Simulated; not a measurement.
# AcSe (rocksalt): from the first guess to the electronic structure

Task: find the zero-pressure cell of AcSe (rocksalt) and describe its electrons. The cell was built by placing the elements on the sites of a structure type; the runs don't test whether it is the stable form.

Computed with an electronic-structure code (DFT LDA, scalar-relativistic, plane waves, PAW, unless a step's input says otherwise).

## Step 1: The structure to begin with

Symmetry: Fm-3m, No. 225, cubic system. The conventional cell has a = 6.496 Å, b = 6.496 Å, c = 6.496 Å, α = 90.00°, β = 90.00°, γ = 90.00°. Ac (site symmetry m-3m) has 6 Se at 3.25 Å as nearest neighbours. Around Se (site symmetry m-3m) lie 6 Ac at 3.25 Å.

As a file:

```cif
data_structure
_symmetry_space_group_name_H-M 'Fm-3m'
_symmetry_Int_Tables_number 225
_cell_length_a 6.4957
_cell_length_b 6.4957
_cell_length_c 6.4957
_cell_angle_alpha 90.000
_cell_angle_beta 90.000
_cell_angle_gamma 90.000
_cell_volume 274.08
loop_
_atom_site_label
_atom_site_type_symbol
_atom_site_symmetry_multiplicity
_atom_site_Wyckoff_symbol
_atom_site_fract_x
_atom_site_fract_y
_atom_site_fract_z
_atom_site_occupancy
Ac1 Ac 4 b 0.50000 0.00000 0.00000 1
Se1 Se 4 a 0.00000 0.00000 0.00000 1
```

## Step 2: The first run

Input file input.yaml:

```yaml
crystal:
  lattice:
    - [0.0, 3.2478376148, 3.2478376148]
    - [3.2478376148, 0.0, 3.2478376148]
    - [3.2478376148, 3.2478376148, 0.0]
  atoms:
    - { symbol: Ac, position: [0.5, 0.5, 0.5] }
    - { symbol: Se, position: [0.0, 0.0, 0.0] }
basis:
  ecutwfc: 600
  ecutrho_ratio: 5
kpoints:
  mp_grid: { grid: [8, 8, 8] }
hamiltonian:
  xc: lda
scf:
  occupations: { method: gaussian, width: 0.05 }
output:
  forces: true
  stress: true
  eigenvalues: true
```

What it wrote (excerpt; [...] marks lines left out):

```text
Warning: RAYON_NUM_THREADS=4 ignored (pool sized by the plan → 4); use --threads N
[...]
Pseudopotentials: kind: paw
Pseudopotential: Ac, paw, valence charge 21, recommended cutoff 590 eV (normal), Ac.paw
Pseudopotential: Se, paw, valence charge 16, recommended cutoff 420 eV (normal), Se.paw
Functional definition: SPW92
[...]
Crystal: 2 atoms, lattice volume = 68.519 Å³
Basis set: ecut = 600 eV, 2277 PW (Γ)
Bands: 23, of which v1, the nominal top of the filled ones, is band 19 counted from 1 (18 counted from 0)
Symmetry: 48 space group operations
Space group: Fm-3m (ITA 225), of the structure as read, at distance tolerance 4.1e-5 Å
k-points: 29 of 512
[...]
SCF iter   1: F=—  HF=-21065.530452 eV  |F-HF|=—  |Δ(HF+E_count)|=         —  Δρ=6.80e-2  dr2=6.88e0  ethr=3.10e-3  ⟨swp⟩=10.4  Hψ=4104  notcnv=0
[...]
SCF iter   9: F=-21063.096370 eV  HF=-21063.096370 eV  |F-HF|=3.65e-9  |Δ(HF+E_count)|=   3.63e-7  Δρ=1.56e-6  dr2=4.40e-9  ethr=2.70e-10  ⟨swp⟩=10.9  Hψ=3982  notcnv=0
[...]
SCF converged after 9 iterations
Free energy (F): -21063.096370 eV
[...]
E sigma→0 (E₀):  -21063.095915 eV
Entropy (-TS):   -0.000910 eV (-0.455 meV/atom)
Fermi energy:    11.944879 eV
[...]
--- Forces (eV/Å), atoms counted from 1 ---
  atom   1  Ac     0.00000000     0.00000000    -0.00000000
  atom   2  Se    -0.00000000     0.00000000    -0.00000000
[...]
--- Stress (GPa, compression-positive) ---
       -7.514070      -0.000000      -0.000000
        0.000000      -7.514070       0.000000
        0.000000      -0.000000      -7.514070
  P = ⅓ Tr σ = -7.5141 GPa (-75.141 kbar)
--- Band table (eV; the first three rows and the last of 29) ---
  k-point 0: bands = ["-63.5454", "-63.5454", "-63.5407", "-63.5407", "-63.5407", "-36.7599", "-36.7599", "-36.7534", "-36.7534", "-36.7534", "-24.4550", "-3.9343", "-3.9343", "-3.9343", "-2.1267", "8.7960", "8.7960", "8.7960", "11.2204", "12.1274", "12.1274", "12.1274", "13.0857"]
[...]
```

It took 3.3 s on 4 threads of an Arm CPU, shared host; peak memory 0.57 GiB.

This gives: volume 34.260 Å³/atom, pressure -7.51 GPa, no gap.

## Step 3: Next volume: 32.547 Å³/atom

input.yaml: that of step 2 with these lines changed.

```diff
@@ -2,5 +2,5 @@
   lattice:
-    - [0.0, 3.2478376148, 3.2478376148]
-    - [3.2478376148, 0.0, 3.2478376148]
-    - [3.2478376148, 3.2478376148, 0.0]
+    - [0.0, 3.1927788831, 3.1927788831]
+    - [3.1927788831, 0.0, 3.1927788831]
+    - [3.1927788831, 3.1927788831, 0.0]
   atoms:
```

What it wrote (excerpt; [...] marks lines left out):

```text
Warning: RAYON_NUM_THREADS=4 ignored (pool sized by the plan → 4); use --threads N
[...]
[... 4 set-up lines as earlier in the session ...]
[...]
Crystal: 2 atoms, lattice volume = 65.093 Å³
Basis set: ecut = 600 eV, 2109 PW (Γ)
Bands: 23, of which v1, the nominal top of the filled ones, is band 19 counted from 1 (18 counted from 0)
[... 1 set-up line as earlier in the session ...]
Space group: Fm-3m (ITA 225), of the structure as read, at distance tolerance 4.0e-5 Å
k-points: 29 of 512
[...]
SCF iter   1: F=—  HF=-21065.636237 eV  |F-HF|=—  |Δ(HF+E_count)|=         —  Δρ=6.90e-2  dr2=6.58e0  ethr=3.10e-3  ⟨swp⟩=10.2  Hψ=4057  notcnv=0
[...]
SCF iter   9: F=-21063.239025 eV  HF=-21063.239025 eV  |F-HF|=2.18e-10  |Δ(HF+E_count)|=   1.53e-8  Δρ=2.08e-6  dr2=2.05e-9  ethr=2.70e-10  ⟨swp⟩=10.2  Hψ=3824  notcnv=0
[...]
SCF converged after 9 iterations
Free energy (F): -21063.239025 eV
[...]
E sigma→0 (E₀):  -21063.237921 eV
Entropy (-TS):   -0.002208 eV (-1.104 meV/atom)
Fermi energy:    12.670805 eV
[...]
--- Forces (eV/Å), atoms counted from 1 ---
  atom   1  Ac     0.00000000    -0.00000000    -0.00000000
  atom   2  Se    -0.00000000     0.00000000     0.00000000
[...]
--- Stress (GPa, compression-positive) ---
       -5.721464      -0.000000       0.000000
       -0.000000      -5.721464      -0.000000
        0.000000      -0.000000      -5.721464
  P = ⅓ Tr σ = -5.7215 GPa (-57.215 kbar)
--- Band table (eV; the first three rows and the last of 29) ---
  k-point 0: bands = ["-62.6114", "-62.6114", "-62.6059", "-62.6059", "-62.6059", "-36.0777", "-36.0777", "-36.0702", "-36.0702", "-36.0702", "-23.5614", "-3.0595", "-3.0595", "-3.0595", "-1.5466", "9.4641", "9.4641", "9.4641", "12.1495", "12.8241", "12.8241", "12.8241", "13.8536"]
[...]
```

Wall time 3 s (4 threads of an Arm CPU, shared host); peak memory 0.56 GiB.

In short: volume 32.547 Å³/atom, pressure -5.72 GPa, a metal on this mesh.

## Step 4: Stepping to 30.919 Å³/atom

input.yaml: that of step 3 with these lines changed.

```diff
@@ -2,5 +2,5 @@
   lattice:
-    - [0.0, 3.1927788831, 3.1927788831]
-    - [3.1927788831, 0.0, 3.1927788831]
-    - [3.1927788831, 3.1927788831, 0.0]
+    - [0.0, 3.1386535305, 3.1386535305]
+    - [3.1386535305, 0.0, 3.1386535305]
+    - [3.1386535305, 3.1386535305, 0.0]
   atoms:
```

What it wrote (excerpt; [...] marks lines left out):

```text
Warning: RAYON_NUM_THREADS=4 ignored (pool sized by the plan → 4); use --threads N
[...]
[... 4 set-up lines as earlier in the session ...]
[...]
Crystal: 2 atoms, lattice volume = 61.839 Å³
Basis set: ecut = 600 eV, 2085 PW (Γ)
Bands: 23, of which v1, the nominal top of the filled ones, is band 19 counted from 1 (18 counted from 0)
[... 2 set-up lines as earlier in the session ...]
k-points: 29 of 512
[...]
SCF iter   1: F=—  HF=-21065.681190 eV  |F-HF|=—  |Δ(HF+E_count)|=         —  Δρ=7.01e-2  dr2=6.29e0  ethr=3.10e-3  ⟨swp⟩=9.9  Hψ=4014  notcnv=0
[...]
SCF iter   9: F=-21063.328513 eV  HF=-21063.328513 eV  |F-HF|=7.28e-11  |Δ(HF+E_count)|=   9.55e-9  Δρ=1.67e-6  dr2=9.88e-10  ethr=2.70e-10  ⟨swp⟩=9.5  Hψ=3787  notcnv=0
[...]
SCF converged after 9 iterations
Free energy (F): -21063.328513 eV
[...]
E sigma→0 (E₀):  -21063.327469 eV
Entropy (-TS):   -0.002087 eV (-1.043 meV/atom)
Fermi energy:    13.393202 eV
[...]
--- Forces (eV/Å), atoms counted from 1 ---
  atom   1  Ac     0.00000000    -0.00000000    -0.00000000
  atom   2  Se    -0.00000000     0.00000000     0.00000000
[...]
--- Stress (GPa, compression-positive) ---
       -2.919432       0.000000       0.000000
       -0.000000      -2.919432       0.000000
        0.000000      -0.000000      -2.919432
  P = ⅓ Tr σ = -2.9194 GPa (-29.194 kbar)
--- Band table (eV; the first three rows and the last of 29) ---
  k-point 0: bands = ["-61.6488", "-61.6488", "-61.6430", "-61.6430", "-61.6430", "-35.3393", "-35.3393", "-35.3307", "-35.3307", "-35.3307", "-22.6461", "-2.1610", "-2.1610", "-2.1610", "-0.9267", "10.1748", "10.1748", "10.1748", "13.1320", "13.5459", "13.5459", "13.5459", "14.6510"]
[...]
```

Run time: 2.9 s. Hardware: 4 threads of an Arm CPU, shared host; peak memory 0.54 GiB.

In short: volume 30.919 Å³/atom, pressure -2.92 GPa, a metal on this mesh.

## Step 5: Next volume: 29.611 Å³/atom

input.yaml: that of step 4 with these lines changed.

```diff
@@ -2,5 +2,5 @@
   lattice:
-    - [0.0, 3.1386535305, 3.1386535305]
-    - [3.1386535305, 0.0, 3.1386535305]
-    - [3.1386535305, 3.1386535305, 0.0]
+    - [0.0, 3.0937484406, 3.0937484406]
+    - [3.0937484406, 0.0, 3.0937484406]
+    - [3.0937484406, 3.0937484406, 0.0]
   atoms:
```

What it wrote (excerpt; [...] marks lines left out):

```text
Warning: RAYON_NUM_THREADS=4 ignored (pool sized by the plan → 4); use --threads N
[...]
[... 4 set-up lines as earlier in the session ...]
[...]
Crystal: 2 atoms, lattice volume = 59.222 Å³
Basis set: ecut = 600 eV, 1989 PW (Γ)
Bands: 23, of which v1, the nominal top of the filled ones, is band 19 counted from 1 (18 counted from 0)
[... 1 set-up line as earlier in the session ...]
Space group: Fm-3m (ITA 225), of the structure as read, at distance tolerance 3.9e-5 Å
k-points: 29 of 512
[...]
SCF iter   1: F=—  HF=-21065.664777 eV  |F-HF|=—  |Δ(HF+E_count)|=         —  Δρ=7.10e-2  dr2=6.05e0  ethr=3.10e-3  ⟨swp⟩=9.5  Hψ=3963  notcnv=0
[...]
SCF iter   8: F=-21063.352545 eV  HF=-21063.352545 eV  |F-HF|=5.04e-8  |Δ(HF+E_count)|=   1.25e-6  Δρ=7.32e-6  dr2=6.24e-8  ethr=2.70e-10  ⟨swp⟩=8.1  Hψ=3931  notcnv=0
[...]
SCF converged after 8 iterations
Free energy (F): -21063.352545 eV
[...]
E sigma→0 (E₀):  -21063.351509 eV
Entropy (-TS):   -0.002071 eV (-1.035 meV/atom)
Fermi energy:    14.018567 eV
[...]
--- Forces (eV/Å), atoms counted from 1 ---
  atom   1  Ac     0.00000000    -0.00000000     0.00000000
  atom   2  Se    -0.00000000     0.00000000    -0.00000000
[...]
--- Stress (GPa, compression-positive) ---
        0.083788       0.000000       0.000000
        0.000000       0.083788      -0.000000
        0.000000       0.000000       0.083788
  P = ⅓ Tr σ = 0.0838 GPa (0.838 kbar)
--- Band table (eV; the first three rows and the last of 29) ---
  k-point 0: bands = ["-60.8075", "-60.8075", "-60.8012", "-60.8012", "-60.8012", "-34.6876", "-34.6876", "-34.6780", "-34.6780", "-34.6780", "-21.8504", "-1.3787", "-1.3787", "-1.3787", "-0.3784", "10.8033", "10.8033", "10.8033", "14.0032", "14.1768", "14.1768", "14.1768", "15.3495"]
[...]
```

Run time: 2.8 s. Hardware: 4 threads of an Arm CPU, shared host; peak memory 0.54 GiB.

Result: volume 29.611 Å³/atom, pressure 0.08 GPa, metallic.

## Step 6: Pressure against volume so far

```tsv
step	level	mesh	relaxed	volume (Å³/atom)	pressure (GPa)
2	LDA	8×8×8	nothing	34.260	-7.51
3	LDA	8×8×8	nothing	32.547	-5.72
4	LDA	8×8×8	nothing	30.919	-2.92
5	LDA	8×8×8	nothing	29.611	0.08
```

How the cell compares, before and after:

| cell as typed | before | after | change |
| --- | --- | --- | --- |
| a (Å) | 4.593 | 4.375 | -4.7 % |
| b (Å) | 4.593 | 4.375 | -4.7 % |
| c (Å) | 4.593 | 4.375 | -4.7 % |
| volume (Å³/atom) | 34.260 | 29.611 | -13.6 % |
| shortest distance (Å) | 3.248 | 3.094 | -4.7 % |
| space group | Fm-3m | Fm-3m | same |

## Step 7: A single point with the electronic structure

input.yaml: that of step 5 with these lines changed.

```diff
@@ -13,2 +13,7 @@
   mp_grid: { grid: [8, 8, 8] }
+  band_path:
+    path:
+      - [[0.0, 0.0, 0.0], [0.5, 0.0, 0.5], [0.625, 0.25, 0.625]]
+      - [[0.375, 0.375, 0.75], [0.0, 0.0, 0.0], [0.5, 0.5, 0.5], [0.5, 0.25, 0.75], [0.5, 0.0, 0.5]]
+    npoints: 14
 hamiltonian:
@@ -17,2 +22,3 @@
   occupations: { method: gaussian, width: 0.05 }
+  n_extra_bands: 12
 output:
@@ -21 +27,5 @@
   eigenvalues: true
+  populations: true
+  hubbard: { sites: [{ species: Ac, l: f }] }
+  dos: { projected: true, de: 0.02, nscf_kmesh: { grid: [12, 12, 12] } }
+  bader: false
```

What it wrote:

```text
Warning: RAYON_NUM_THREADS=4 ignored (pool sized by the plan → 4); use --threads N
Ac: projections on atomic orbitals take those of the free atom [Xe 4f14] 5d10 5f0 6s2 6p6 6d1 7s2, of charge +0.00 (hamiltonian.pseudopotentials.projection_atoms); the dataset's partial waves leave at most 8.6e-6 of an orbital's norm unspanned inside its sphere
scf.n_extra_bands = 12 over 19 filled bands (N_el = 37.0): the run solves 31 bands
Engine: dft, aarch64-unknown-linux-gnu
[... 4 set-up lines as earlier in the session ...]
  exchange = slater_x
  correlation = pw_c
Crystal: 2 atoms, lattice volume = 59.222 Å³
Basis set: ecut = 600 eV, 1989 PW (Γ)
Bands: 31, of which v1, the nominal top of the filled ones, is band 19 counted from 1 (18 counted from 0)
[... 2 set-up lines as earlier in the session ...]
k-points: 29 of 512
Non-local potential: Ac, projectors of the file, l = 0: 3, l = 1: 3, l = 2: 3, l = 3: 3
Non-local potential: Se, projectors of the file, l = 0: 2, l = 1: 2, l = 2: 3, l = 3: 1
PAW form: soft (Blöchl's): semilocal exchange-correlation on the pseudo side does not see the compensation charge
PAW frozen core: Ac, regenerated for the run's functional, and the local potential with it (the file was generated under x = pbe(κ = 0.804, μ = 0.2195149727645171), c = pbe(β = 0.06672455060314922))
PAW frozen core: Se, regenerated for the run's functional, and the local potential with it (the file was generated under x = pbe(κ = 0.804, μ = 0.2195149727645171), c = pbe(β = 0.06672455060314922))
PAW one-centre angular grid: Ac, 590 points (default); XC on 64 Gauss nodes
PAW one-centre angular grid: Se, 590 points (default); XC on 64 Gauss nodes
Initial density: superposition of atomic densities (chi_scale 0.1, normalization cell, long waves kept (reshape's long-wave potential 0.00 eV rms))
Initial wavefunctions: pseudopotential atomic-orbital guess
Functional: x = slater, c = lda
SCF iter   1: F=—  HF=-21065.663281 eV  |F-HF|=—  |Δ(HF+E_count)|=         —  Δρ=7.05e-2  dr2=5.95e0  ethr=3.10e-3  ⟨swp⟩=9.2  Hψ=5366  notcnv=0  defer=8
preconditioner: auto → none  [insulator: Δε(μ)=0.055 eV  Ē_g=13.032 eV  σ=0.050 eV  W_gap=0.56  n_scr=14 (ndim 8)  ℏωp=18.7 eV  f_vac=0.000  D(μ)=1.33/eV (n_scr^D=8)  ε∞_Penn≈3.1]
SCF iter   2: F=—  HF=-21063.657687 eV  |F-HF|=—  |Δ(HF+E_count)|=    2.01e0  Δρ=3.23e-2  dr2=6.66e-1  ethr=3.10e-3  ⟨swp⟩=4.1  Hψ=1973  notcnv=0  defer=210
SCF iter   3: F=—  HF=-21063.384596 eV  |F-HF|=—  |Δ(HF+E_count)|=   2.73e-1  Δρ=1.30e-2  dr2=5.04e-2  ethr=1.80e-3  ⟨swp⟩=3.6  Hψ=1408  notcnv=0  defer=212
SCF iter   4: F=—  HF=-21063.353283 eV  |F-HF|=—  |Δ(HF+E_count)|=   3.13e-2  Δρ=1.59e-3  dr2=1.13e-3  ethr=1.36e-4  ⟨swp⟩=2.4  Hψ=1070  notcnv=0  defer=209
SCF iter   5: F=—  HF=-21063.352524 eV  |F-HF|=—  |Δ(HF+E_count)|=   7.58e-4  Δρ=1.84e-4  dr2=3.07e-5  ethr=3.06e-6  ⟨swp⟩=2.0  Hψ=1216  notcnv=0  defer=209
SCF iter   6: F=—  HF=-21063.352549 eV  |F-HF|=—  |Δ(HF+E_count)|=   2.43e-5  Δρ=7.86e-5  dr2=9.58e-6  ethr=8.29e-8  ⟨swp⟩=2.7  Hψ=1248  notcnv=0  defer=209
SCF iter   7: F=—  HF=-21063.352545 eV  |F-HF|=—  |Δ(HF+E_count)|=   3.61e-6  Δρ=2.50e-5  dr2=9.50e-7  ethr=2.59e-8  ⟨swp⟩=2.0  Hψ=859  notcnv=0  defer=209
SCF iter   8: F=-21063.352545 eV  HF=-21063.352545 eV  |F-HF|=6.04e-10  |Δ(HF+E_count)|=   3.78e-7  Δρ=1.09e-6  dr2=6.26e-10  ethr=2.70e-10  ⟨swp⟩=13.0  Hψ=5881  notcnv=0
SCF 1 converged in 8 iterations: F = -21063.352545 eV  dr2 = 6.26e-10
NSCF: frozen V_eff on 86 k-points
NSCF: frozen V_eff on 72 k-points
SCF converged after 8 iterations
Free energy (F): -21063.352545 eV
Harris-Foulkes:  -21063.352545 eV  (|F-HF|=6.04e-10)
Internal energy: -21063.350474 eV  (E = F + TS)
E sigma→0 (E₀):  -21063.351510 eV
Entropy (-TS):   -0.002071 eV (-1.035 meV/atom)
Fermi energy:    14.018540 eV
--- Per-component energies (eV) ---
  E_band       = -936.204457
  E_kinetic    = 520.538901
  E_local      = -5489.457175  (includes V_loc(G=0)·N_el)
  E_nonlocal   = 48.890200
  E_hartree    = 2268.316976
  E_xc         = -719.399772
  E_vxc        = -327.023753  (∫ρ·V_xc dr)
  E_paw        = -13124.222636  (= ΣΔE_a)
  E_vpaw       = -225.788440  (= ΣTr[D̂ρ^β])
  E_aug_tail   = 0.000562  (compensation charges beyond the density's cutoff)
  E_ewald      = -4570.594490
  E_core_change = 2.576959  (= ΣΔE_core)
  E_smearing   = -0.002071  (= −TS)
  E_closure    = 0.000000  (closes the sum)
  Σ components = -21063.352545   (vs F -21063.352545, Δ=0.00e0)
--- Forces (eV/Å), atoms counted from 1 ---
  atom   1  Ac     0.00000000    -0.00000000    -0.00000000
  atom   2  Se    -0.00000000     0.00000000    -0.00000000
  max |Σ_I F_I| component: 3.09e-28 eV/Å
--- Stress (GPa, compression-positive) ---
        0.083749       0.000000       0.000000
        0.000000       0.083749       0.000000
        0.000000       0.000000       0.083749
  P = ⅓ Tr σ = 0.0837 GPa (0.837 kbar)
--- Band table (eV; the first three rows and the last of 29) ---
  k-point 0: bands = ["-60.8077", "-60.8077", "-60.8014", "-60.8014", "-60.8014", "-34.6877", "-34.6877", "-34.6780", "-34.6780", "-34.6780", "-21.8506", "-1.3788", "-1.3788", "-1.3788", "-0.3782", "10.8034", "10.8034", "10.8034", "14.0032", "14.1768", "14.1768", "14.1768", "15.3495", "15.3495", "16.5738", "19.3206", "19.3206", "19.3206", "20.0053", "20.0053", "20.0053"]
  k-point 1: bands = ["-60.8077", "-60.8077", "-60.8014", "-60.8014", "-60.8014", "-34.6877", "-34.6877", "-34.6780", "-34.6780", "-34.6780", "-21.8456", "-1.7969", "-1.3858", "-1.3858", "0.0841", "10.1577", "10.5096", "10.5096", "14.0929", "14.4181", "14.4181", "14.8898", "15.8857", "15.8857", "17.1145", "19.2662", "19.2662", "19.3300", "19.8850", "20.0117", "20.0117"]
  k-point 2: bands = ["-60.8077", "-60.8077", "-60.8014", "-60.8014", "-60.8014", "-34.6877", "-34.6877", "-34.6780", "-34.6780", "-34.6780", "-21.8334", "-2.3653", "-1.4024", "-1.4024", "0.7661", "9.1178", "9.9593", "9.9593", "14.2519", "15.0877", "15.0877", "16.5970", "17.0994", "17.0994", "18.1086", "19.0022", "19.0022", "19.3529", "19.4299", "20.1335", "20.1335"]
  k-point 28: bands = ["-60.8077", "-60.8077", "-60.8014", "-60.8014", "-60.8013", "-34.6878", "-34.6877", "-34.6780", "-34.6780", "-34.6779", "-21.8046", "-2.0923", "-1.8875", "-1.8875", "0.5947", "9.2338", "10.4573", "10.4573", "14.5784", "14.5784", "17.1398", "17.3901", "18.1565", "18.1565", "18.8637", "19.0120", "19.2069", "19.3324", "19.5584", "19.5584", "21.7607"]
--- Löwdin populations: 2 sites ---
  site symbol       q [e]
     0     Ac     21.0842
     1     Se     15.8830
  spilling = 0.000885 (of n_electrons = 37.000000)
--- Occupation matrices: 1 shell (Löwdin-built; ε = 2.00e-2, provisional) ---
  Ac0 f_5F: site group Oh (m-3m)
  Ac0 f_5F -      Tr n = 0.2511  λ = 0.022 0.029 0.029 0.029 0.047 0.047 0.047  [7× z3 0.14 (T1u 0.43) T1u(0.43)]
  Tr n, λ and their labels are of the run-group-symmetrised matrices; stabiliser: 96 of 96 elements of G0×{1,Θ} (closed), max defect 2.2e-16 at τ = 4.2e-3
```

Wall time 9.6 s (4 threads of an Arm CPU, shared host); peak memory 0.56 GiB.

Read off: volume 29.611 Å³/atom, pressure 0.08 GPa, a metal on this mesh.

Levels next to the Fermi level at the named points, in eV from the Fermi level:

```tsv
point	filled	empty
Γ	-3.21 -3.21 -0.01	0.16 0.16 0.16
X	-3.19 -3.19 -1.89	2.67 2.80 3.65
U	-3.90 -3.55 -0.55	2.37 2.99 3.33
K	-3.90 -3.55 -0.55	2.37 2.99 3.33
L	-5.96 -4.64 -4.64	1.66 2.75 3.21
W	-4.79 -3.56 -3.56	0.56 0.56 3.12
```

Bands that cross the Fermi level on the path (counted from 0), with the number of crossings: 18: 6.

States per cell in windows of 1 eV (zero at the Fermi level), total and by projection:

```tsv
from	to	total	Ac 5f	Ac 6d	Se 4p
-7	-6	0.00	0.00	0.00	0.00
-6	-5	0.96	0.03	0.20	0.56
-5	-4	2.37	0.09	0.53	1.57
-4	-3	2.66	0.14	0.42	1.92
-3	-2	0.00	0.00	0.00	0.00
-2	-1	0.22	0.01	0.19	0.01
-1	0	0.74	0.10	0.57	0.05
0	1	1.18	0.22	0.78	0.07
1	2	1.66	0.35	0.97	0.08
2	3	2.72	0.82	1.33	0.15
3	4	3.33	1.47	1.26	0.19
4	5	5.88	4.10	1.18	0.12
```


## Step 8: What came out

```
                 quantity                                                                      value
              space group                                                            Fm-3m (No. 225)
        conventional cell  a = 6.187 Å, b = 6.187 Å, c = 6.187 Å, α = 90.00°, β = 90.00°, γ = 90.00°
                   volume                                                             29.611 Å³/atom
                 pressure                                                                   0.08 GPa
                      gap                                                               none (metal)
states at the Fermi level                                                        1.3 per eV per cell
```

In words: Over the 4 runs shown the cell moved from 34.26 to 29.61 Å³/atom, a change of -13.6 %, where the pressure is zero within 0.08 GPa. Bands cross the Fermi level, so it is a metal at this level; the largest share of the states at the Fermi level is Ac 6d (73 % of the projected weight). Spin–orbit coupling is left out, though the cell holds Ac; in elements this heavy it can shift levels and gaps by tenths of an eV. Spin polarisation wasn't allowed in this run.
